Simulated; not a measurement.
Working through a comparison of enthalpies under pressure of two structures of MgSi

Computed with the program's Python interface.

Run as a notebook:

**Cell 1**
```python
import dft as az
import numpy as np
```

**Cell 2**
```python
FUNCTIONAL = "pbe"
CUTOFF_EV = 450
KSPACING = 0.3
FILLING = "gaussian"
SMEARING_WIDTH = 0.1


def cuau(A, B, a):
    return (
        az.Lattice.from_parameters(a, a, 1.35 * a, alpha=90, beta=90, gamma=90)
        .space_group(123)
        .atom(A, [0, 0, 0])
        .atom(B, [0.5, 0.5, 0.5])
    )
```

**Cell 3**
```python
def rocksalt(a_site, b_site, a):
    return az.Crystal.rocksalt(a_site, b_site, a=a)
```

**Cell 4**
```python
def solve(name, crystal, pressure=0.0):
    calc = (
        crystal.calculation()
        .functional(FUNCTIONAL)
        .basis(CUTOFF_EV)
        .kpoints(spacing=KSPACING)
        .occupations(FILLING, width=SMEARING_WIDTH)
    )
    calc = calc.relax(force_tolerance=0.03, cell=True, pressure=pressure)
    return calc.run()
```

**Cell 5**
```python
def volume_per_atom(outcome):
    return abs(np.linalg.det(outcome.lattice.cell_ang)) / len(outcome.lattice.sites)
```

**Cell 6**
```python
phases = {}
phases["CuAu"] = cuau("Mg", "Si", 2.95)
phases["rocksalt"] = rocksalt("Mg", "Si", 5.18)
```

**Cell 7**
```python
pressures = [0, 20, 40, 60]
enthalpy, volume = {name: [] for name in phases}, {name: [] for name in phases}
for p in pressures:
    for name, crystal in phases.items():
        o = solve(name, crystal, pressure=p)
        volume[name].append(volume_per_atom(o))
        enthalpy[name].append(o.report["energy_sigma0_ev"] / len(o.lattice.sites) + p * volume[name][-1] / 160.21766)
gap = np.array(enthalpy["rocksalt"]) - np.array(enthalpy["CuAu"])
rows = [(p, va, vb, 1000 * d) for p, va, vb, d in zip(pressures, volume["CuAu"], volume["rocksalt"], gap)]
print("   P (GPa)  V CuAu (A^3/atom)  V rocksalt (A^3/atom)  H(rocksalt) - H(CuAu) (meV/atom)")
for row in rows:
    print(f"{row[0]:10d}  {row[1]:17.3f}  {row[2]:21.3f}  {row[3]:+32.1f}")
crossings = [p0 - g0 * (p1 - p0) / (g1 - g0) for p0, p1, g0, g1 in zip(pressures, pressures[1:], gap, gap[1:]) if g0 * g1 < 0]
print("crossing near", [round(float(p), 1) for p in crossings], "GPa") if crossings else print("no crossing in this range")
```
Output:
```text
   P (GPa)  V CuAu (A^3/atom)  V rocksalt (A^3/atom)  H(rocksalt) - H(CuAu) (meV/atom)
         0             17.390                 20.948                            +346.4
        20             14.129                 16.424                            +696.5
        40             12.467                 14.387                            +957.4
        60             11.454                 13.101                           +1179.2
no crossing in this range
```

At a fixed pressure a relaxation lowers the enthalpy F + PV, while F alone can rise. Only these two structures are compared, at zero temperature and with their symmetry kept; either may be hypothetical, and another phase may be lower than both. Differences under about 40 meV an atom lie within the error of mesh and functional. The cells are prototypes set up for this calculation and needn't exist. Run time: 22 s on 1 thread of Intel(R) Xeon(R) 6975P-C (Granite Rapids), with other jobs on the host, peak memory 0.43 GiB.

(Lines on the test bed's own set-up are left out of the output.)
